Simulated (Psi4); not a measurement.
# B3LYP/6-31G run of C2H6AlCl (SMILES [CH3][Al]([CH3])[Cl])

What is the vertical singlet–triplet gap of C2H6AlCl at B3LYP/6-31G? 

Program for the calculation: Psi4 1.11.

### Step 1. The structure to begin with

The species is C2H6AlCl (10 atoms), meant as a singlet with charge 0. As SMILES, `[CH3][Al]([CH3])[Cl]`. Geometry: relaxed at PBE0-D4/def2-TZVP.

Bond lengths: C1–Al2 1.942 Å, Al2–C3 1.942 Å, Al2–Cl4 2.114 Å, C1–H5 1.092 Å, C1–H6 1.095 Å, C1–H7 1.095 Å, C3–H8 1.095 Å, C3–H9 1.093 Å, C3–H10 1.094 Å. Some angles: C1–Al2–C3 125.8°, C1–Al2–Cl4 117.8°, C3–Al2–Cl4 116.4°, Al2–C1–H5 112.5°, Al2–C1–H6 110.7°, Al2–C1–H7 110.7°, Al2–C3–H8 110.7°, Al2–C3–H9 112.6°, Al2–C3–H10 110.7°, H5–C1–H6 108.1°.

### Step 2. The energy at B3LYP/6-31G

The input, c2h6alcl.in:

```
memory 1.6 GB

molecule m {
  C     -0.517700     1.358200    -0.989200
  Al    -0.252300    -0.446600    -0.322400
  C      0.742200    -0.932200     1.273500
  Cl    -1.112300    -2.038200    -1.415400
  H     -1.121400     1.383800    -1.898300
  H     -1.010200     1.981400    -0.235400
  H      0.443800     1.835600    -1.206000
  H      0.102400    -1.471200     1.979300
  H      1.158700    -0.063300     1.788800
  H      1.566900    -1.607500     1.025200
  symmetry c1
}

set {
  reference rks
  puream true
  scf_type pk
  dft_radial_points 99
  dft_spherical_points 590
}

energy("b3lyp/6-31G")
print_variables()
```

The run is started by

```sh
$ psi4 c2h6alcl.in c2h6alcl.out -n 1
```

c2h6alcl.out:

```text
[...]
  Running in c1 symmetry.
[...]
  Nuclear repulsion =  189.762243294910661
[...]
  Multiplicity = 1
[...]
  Nalpha       = 24
  Nbeta        = 24
[...]
    Number of basis functions: 56
[...]
   @RKS iter   1:  -782.03310636163155   -2.22816e-01   1.66272e-02 DIIS/ADIIS
[...]
   @RKS iter   8:  -782.49445909556368   -6.39318e-09   9.48617e-07 DIIS
[...]
    Orbital Energies [Eh]
    ---------------------
    Doubly Occupied:
       1A   -101.495424     2A    -56.071241     3A    -10.163078
       4A    -10.162802     5A     -9.431713     6A     -7.191131
       7A     -7.186615     8A     -7.185334     9A     -4.169822
      10A     -2.725408    11A     -2.722433    12A     -2.717561
      13A     -0.805483    14A     -0.695632    15A     -0.687038
      16A     -0.416618    17A     -0.408478    18A     -0.408267
      19A     -0.402475    20A     -0.400675    21A     -0.328388
      22A     -0.325195    23A     -0.319657    24A     -0.281420
[...]
  @RKS Final Energy:  -782.49445909556368
   => Energetics <=
    Nuclear Repulsion Energy =            189.7622432949106610
    One-Electron Energy =               -1456.5388785697371077
    Two-Electron Energy =                 532.7538284479470576
    DFT Exchange-Correlation Energy =     -48.4716522686841884
    Empirical Dispersion Energy =           0.0000000000000000
    VV10 Nonlocal Energy =                  0.0000000000000000
    Total Energy =                       -782.4944590955636841
[...]
 Multipole Moments:
 ------------------------------------------------------------------------------------
     Multipole            Electronic (a.u.)      Nuclear  (a.u.)        Total (a.u.)
 ------------------------------------------------------------------------------------
 L = 1.  Multiply by 2.5417464519 to convert [e a0] to [Debye]
 Dipole X            :         -3.5586010            4.0419775            0.4833765
 Dipole Y            :         -6.4590466            7.3400190            0.8809725
 Dipole Z            :         -4.5337254            5.1492524            0.6155270
 Magnitude           :                                                    1.1784052
[...]
```

It took 13 s on 1 thread of Intel Xeon Platinum 8259CL at 2.50GHz (Skylake/Cascade Lake), shared host; peak memory 0.98 GiB.

### Step 3. The triplet at the same level

Changes to c2h6alcl.in since step 2:

```diff
@@ -2,3 +2,4 @@
 
-molecule m {
+molecule molecule1 {
+  0 3
   C     -0.517700     1.358200    -0.989200
@@ -13,2 +14,3 @@
   H      1.566900    -1.607500     1.025200
+  units angstrom
   symmetry c1
@@ -17,10 +19,11 @@
 set {
-  reference rks
-  puream true
-  scf_type pk
-  dft_radial_points 99
+  basis                6-31G
+  reference            uks
+  puream               true
+  scf_type             pk
+  dft_radial_points    99
   dft_spherical_points 590
+  maxiter              100
 }
 
-energy("b3lyp/6-31G")
-print_variables()
+energy_value, wavefunction = energy("b3lyp", return_wfn=True)
```

The run is started by

```sh
$ psi4 -i c2h6alcl.in -o c2h6alcl.out -n 1
```

c2h6alcl.out:

```text
[...]
  Running in c1 symmetry.
[...]
  Nuclear repulsion =  189.762243294910661
[...]
  Multiplicity = 3
[...]
  Nalpha       = 25
  Nbeta        = 23
[...]
    Number of basis functions: 56
[...]
   @UKS iter   1:  -781.74805460679909    6.22354e-02   1.68926e-02 ADIIS/DIIS
[...]
   @UKS iter  11:  -782.29859700555676   -1.59339e-08   3.64295e-07 DIIS
[...]
   @S^2 Observed:                2.002956695E+00
[...]
    Orbital Energies [Eh]
    ---------------------
    Alpha Occupied:
       1A   -101.513002     2A    -56.043936     3A    -10.212378
       4A    -10.212332     5A     -9.448403     6A     -7.207278
       7A     -7.206419     8A     -7.201232     9A     -4.147504
      10A     -2.700867    11A     -2.700579    12A     -2.699359
      13A     -0.819107    14A     -0.732653    15A     -0.724612
      16A     -0.442382    17A     -0.435666    18A     -0.435557
      19A     -0.433858    20A     -0.428846    21A     -0.356446
      22A     -0.353414    23A     -0.328283    24A     -0.322096
      25A     -0.090299
    Alpha Virtual:
[...]
  @UKS Final Energy:  -782.29859700555676
   => Energetics <=
    Nuclear Repulsion Energy =            189.7622432949106610
    One-Electron Energy =               -1455.8455704739342309
    Two-Electron Energy =                 532.1922083457022836
    DFT Exchange-Correlation Energy =     -48.4074781722353720
    Empirical Dispersion Energy =           0.0000000000000000
    VV10 Nonlocal Energy =                  0.0000000000000000
    Total Energy =                       -782.2985970055567577
  UHF NO Occupations:
  HONO-2 :   23  A 1.9993174
  HONO-1 :   24  A 1.0000000
[...]
 Multipole Moments:
 ------------------------------------------------------------------------------------
     Multipole            Electronic (a.u.)      Nuclear  (a.u.)        Total (a.u.)
 ------------------------------------------------------------------------------------
 L = 1.  Multiply by 2.5417464519 to convert [e a0] to [Debye]
 Dipole X            :         -3.4873167            4.0419775            0.5546608
 Dipole Y            :         -6.3483991            7.3400190            0.9916200
 Dipole Z            :         -4.4459287            5.1492524            0.7033237
 Magnitude           :                                                    1.3362720
[...]
```

Run time: 25 s. Hardware: 1 thread of Intel Xeon Platinum 8259CL at 2.50GHz (Skylake/Cascade Lake), shared host; peak memory 0.98 GiB.

### Step 4. Results

At B3LYP/6-31G:

| quantity | value |
| --- | --- |
| singlet: total energy | -782.49446 Eh |
| singlet: dipole moment | 3.00 D |
| singlet: HOMO energy | -7.66 eV |
| singlet: LUMO energy | -1.01 eV |
| singlet: HOMO–LUMO gap | 6.65 eV |
| triplet: total energy | -782.29860 Eh |
| triplet: dipole moment | 3.40 D |
| triplet: HOMO energy (highest over α and β) | -2.46 eV |
| triplet: ⟨S²⟩ | 2.003 |
| vertical energy of the triplet above the singlet | 5.330 eV |

**Reading.** At this shape the triplet lies 5.33 eV (514 kJ/mol) above the singlet.
